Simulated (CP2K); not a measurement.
# GFN2-xTB run of C2H4BFO (SMILES O/C=C/BF)

Aim: the energy difference between two shapes of C2H4BFO at GFN2-xTB, from 2 runs. 

The calculation is run with CP2K 2026.2.

4 further runs of the same task are left out: 1 that didn't finish, 3 set aside as unsound or not needed.

### 1 Starting point

The species is C2H4BFO (9 atoms), meant as a singlet with charge 0. SMILES: `O/C=C/BF`. Geometry: relaxed at GFN2-xTB. This is one conformer, not always the lowest.

Bond lengths: O1–C2 1.338 Å, C2–C3 1.340 Å, C3–B4 1.530 Å, B4–F5 1.324 Å, O1–H6 0.968 Å, C2–H7 1.081 Å, C3–H8 1.086 Å, B4–H9 1.174 Å. Angles: O1–C2–C3 126.5°, C2–C3–B4 123.7°, C3–B4–F5 118.9°, O1–C2–H7 111.3°, C3–C2–H7 122.2°, C2–O1–H6 110.3°, C2–C3–H8 117.0°, B4–C3–H8 119.3°, C3–B4–H9 124.5°, F5–B4–H9 116.6°.

### 2 Energy and gradient at GFN2-xTB

molecule.xyz

```xyz
9

O     -2.046850    -0.443430     0.674990
C     -0.838130    -0.566390     0.114100
C      0.130100     0.359720     0.097460
B      1.493640     0.150560    -0.565040
F      2.381800     1.132230    -0.524460
H     -2.141520     0.429820     1.082830
H     -0.715300    -1.536390    -0.347610
H     -0.083680     1.305090     0.588070
H      1.819930    -0.831220    -1.120330
```

mol.inp

```
&FORCE_EVAL
   METHOD Quickstep
   &DFT
      &QS
         METHOD XTB
         EPS_DEFAULT 1.0E-10
         &XTB
            GFN_TYPE TBLITE
            &TBLITE
               METHOD GFN2
            &END
            CHECK_ATOMIC_CHARGES F
         &END
      &END
      &POISSON
         PERIODIC NONE
         POISSON_SOLVER ANALYTIC
      &END
      &SCF
         SCF_GUESS ATOMIC
         EPS_SCF 1.0E-06
         MAX_SCF 150
         ADDED_MOS 2
         &DIAGONALIZATION
            ALGORITHM STANDARD
         &END
         &MIXING
            METHOD DIRECT_P_MIXING
            ALPHA 0.4
         &END
      &END
      &PRINT
         &MOMENTS
            PERIODIC F
            REFERENCE COM
            MAX_MOMENT 1
         &END
         &MO ON
            ENERGIES T
            OCCUPATION_NUMBERS T
            NDIGITS 6
            &EACH
               QS_SCF 0
            &END
            ADD_LAST NUMERIC
         &END
         &HIRSHFELD OFF
         &END
      &END
   &END
   &SUBSYS
      &CELL
         ABC 16.5 14.8 14.2
         PERIODIC NONE
      &END
      &TOPOLOGY
         COORD_FILE_NAME molecule.xyz
         COORD_FILE_FORMAT XYZ
         &CENTER_COORDINATES
         &END
      &END
   &END
   &PRINT
      &FORCES ON
      &END
   &END
&END

&GLOBAL
   PROJECT_NAME mol
   RUN_TYPE ENERGY_FORCE
   PRINT_LEVEL MEDIUM
&END
```

The run is started by

```bash
OMP_NUM_THREADS=1 cp2k.psmp -i mol.inp -o mol.out
```

Standard output:

```text
CP2K| version string:                                       CP2K version 2026.2
[...]
 GLOBAL| Method name                                                        CP2K
[...]
 GLOBAL| Run type                                                   ENERGY_FORCE
[...]
                             - Atoms:                                          9
[...]
                             - Spherical basis functions:                     24
[...]
 Number of electrons:                                                         28
[...]
  *** SCF run converged in    16 steps ***
[...]
  Fermi energy:                                                -0.29913688478631
[...]
 TB_DIPOLE| Moment [Debye]         -1.89200606      -0.26261935       0.68621821
 TB_DIPOLE| Derivative [a.u.]       0.00000000       0.00000000       0.00000000
[...]
 ENERGY| Total FORCE_EVAL ( QS ) energy [hartree]            -16.371681111627971
 FORCES| Atomic forces [hartree/bohr]
 FORCES|   Atom     x               y               z               |f|
 FORCES|      1 -1.11534805E-04 -7.06824756E-05  4.12764292E-06   1.32110040E-04
 FORCES|      2  1.17190061E-04  3.45863218E-05 -6.75471696E-05   1.39614985E-04
 FORCES|      3  3.04388924E-05 -6.24229721E-05  9.54992566E-05   1.18081589E-04
 FORCES|      4 -7.21725039E-05  5.28120087E-05 -1.35464334E-04   1.62322409E-04
 FORCES|      5 -2.12989250E-05 -5.47285832E-05  3.89468445E-05   7.04678560E-05
 FORCES|      6  2.85781708E-05  4.55205046E-05  2.94349016E-05   6.12800263E-05
 FORCES|      7 -2.34890050E-05 -3.62840840E-06  7.43274151E-06   2.49026977E-05
 FORCES|      8  1.18293471E-05  4.12499229E-05 -3.19930386E-05   5.35261068E-05
 FORCES|      9  4.04587682E-05  1.72936813E-05  5.95631549E-05   7.40523650E-05
 FORCES| Sum    -1.05791027E-16 -2.53262851E-16  1.21498406E-17
 FORCES| Total atomic force                                       2.74738843E-16
[...]
```

Run time: 0.44 s. Hardware: 1 thread of Arm Neoverse N1, shared host; peak memory 0.14 GiB.

### 3 The distorted shape at the same level

molecule.xyz

```xyz
9

O     -2.068653    -0.448675     0.694134
C     -0.813677    -0.535147     0.205346
C      0.085699     0.330745     0.089456
B      1.589727     0.124874    -0.672545
F      2.418263     1.152438    -0.445717
H     -2.158420     0.404182     1.110670
H     -0.719014    -1.527827    -0.309817
H     -0.082550     1.346882     0.599490
H      1.886245    -0.749078    -1.238326
```

molecule.inp

```
&GLOBAL
  PROJECT molecule
  RUN_TYPE ENERGY_FORCE
  PRINT_LEVEL MEDIUM
&END GLOBAL
&FORCE_EVAL
  METHOD QS
  &DFT
    CHARGE 0
    MULTIPLICITY 1
    &QS
      METHOD XTB
      EPS_DEFAULT 1.0E-10
      &XTB
        GFN_TYPE TBLITE
        &TBLITE
          METHOD GFN2
        &END TBLITE
        CHECK_ATOMIC_CHARGES F
      &END XTB
    &END QS
    &POISSON
      PERIODIC NONE
      POISSON_SOLVER ANALYTIC
    &END POISSON
    &SCF
      SCF_GUESS ATOMIC
      EPS_SCF 1.0E-06
      MAX_SCF 150
      ADDED_MOS 2
      &DIAGONALIZATION
        ALGORITHM STANDARD
      &END DIAGONALIZATION
      &MIXING
        METHOD DIRECT_P_MIXING
        ALPHA 0.4
      &END MIXING
    &END SCF
    &PRINT
      &MOMENTS
        PERIODIC F
        REFERENCE COM
        MAX_MOMENT 1
      &END MOMENTS
      &MO ON
        ENERGIES T
        OCCUPATION_NUMBERS T
        NDIGITS 6
        &EACH
          QS_SCF 0
        &END EACH
        ADD_LAST NUMERIC
      &END MO
      &HIRSHFELD OFF
      &END HIRSHFELD
    &END PRINT
  &END DFT
  &SUBSYS
    &CELL
      ABC [angstrom] 16.6 14.9 14.3
      PERIODIC NONE
    &END CELL
    &TOPOLOGY
      COORD_FILE_NAME molecule.xyz
      COORD_FILE_FORMAT XYZ
      &CENTER_COORDINATES
      &END CENTER_COORDINATES
    &END TOPOLOGY
  &END SUBSYS
  &PRINT
    &FORCES ON
    &END FORCES
  &END PRINT
&END FORCE_EVAL
```

The run is started by

```bash
OMP_NUM_THREADS=1 cp2k.psmp -i molecule.inp -o molecule.out
```

Standard output:

```text
CP2K| version string:                                       CP2K version 2026.2
[...]
 GLOBAL| Method name                                                        CP2K
[...]
 GLOBAL| Run type                                                   ENERGY_FORCE
[...]
                             - Atoms:                                          9
[...]
                             - Spherical basis functions:                     24
[...]
 Number of electrons:                                                         28
[...]
  *** SCF run converged in    18 steps ***
[...]
  Fermi energy:                                                -0.29785177951610
[...]
 TB_DIPOLE| Moment [Debye]         -0.84899590      -0.29689990       0.15559114
 TB_DIPOLE| Derivative [a.u.]       0.00000000       0.00000000       0.00000000
[...]
 ENERGY| Total FORCE_EVAL ( QS ) energy [hartree]            -16.343905510782921
 FORCES| Atomic forces [hartree/bohr]
 FORCES|   Atom     x               y               z               |f|
 FORCES|      1  7.49937204E-03 -4.85495695E-03  2.49214098E-03   9.27480213E-03
 FORCES|      2 -7.56129895E-02 -9.93885591E-02 -2.17574569E-02   1.26762758E-01
 FORCES|      3  1.11060306E-01  9.54494451E-02 -9.64261222E-03   1.46758196E-01
 FORCES|      4 -5.36346280E-02  6.47520739E-02  6.18979431E-02   1.04407182E-01
 FORCES|      5 -7.17461259E-03 -1.53772481E-02 -7.43973476E-03   1.85279378E-02
 FORCES|      6 -5.29165578E-03  1.19256850E-02  6.45194164E-03   1.45551068E-02
 FORCES|      7 -7.59206399E-05  1.33819188E-02  1.14670703E-02   1.76231443E-02
 FORCES|      8  7.12234956E-03 -2.49741760E-02 -1.49258577E-02   2.99536067E-02
 FORCES|      9  1.61077787E-02 -4.09141827E-02 -2.85434344E-02   5.24228817E-02
 FORCES| Sum    -1.59594560E-16 -6.93889390E-18  2.77555756E-17
 FORCES| Total atomic force                                       1.62138656E-16
[...]
```

It took 0.44 s on 1 thread of Arm Neoverse N1, shared host; peak memory 0.14 GiB.

### 4 Summary of results

At GFN2-xTB:

| quantity | value |
| --- | --- |
| first shape: total energy | -16.37168 Eh |
| first shape: dipole moment (from atomic charges alone) | 2.03 D |
| first shape: HOMO energy | -11.09 eV |
| first shape: LUMO energy | -7.24 eV |
| first shape: HOMO–LUMO gap | 3.85 eV |
| first shape: largest force on an atom | 0.008 eV/Å |
| distorted shape: total energy | -16.34391 Eh |
| distorted shape: dipole moment (from atomic charges alone) | 0.91 D |
| distorted shape: HOMO energy | -11.10 eV |
| distorted shape: LUMO energy | -7.21 eV |
| distorted shape: HOMO–LUMO gap | 3.90 eV |
| distorted shape: largest force on an atom | 7.547 eV/Å |
| energy change with the atoms displaced | 0.756 eV |

With the atoms displaced the energy rises by 0.76 eV (72.9 kJ/mol). The dipole (first shape) comes from point charges on the atoms alone, without atomic dipoles, so it is partial. The dipole (distorted shape) comes from point charges on the atoms alone, without atomic dipoles, so it is partial.
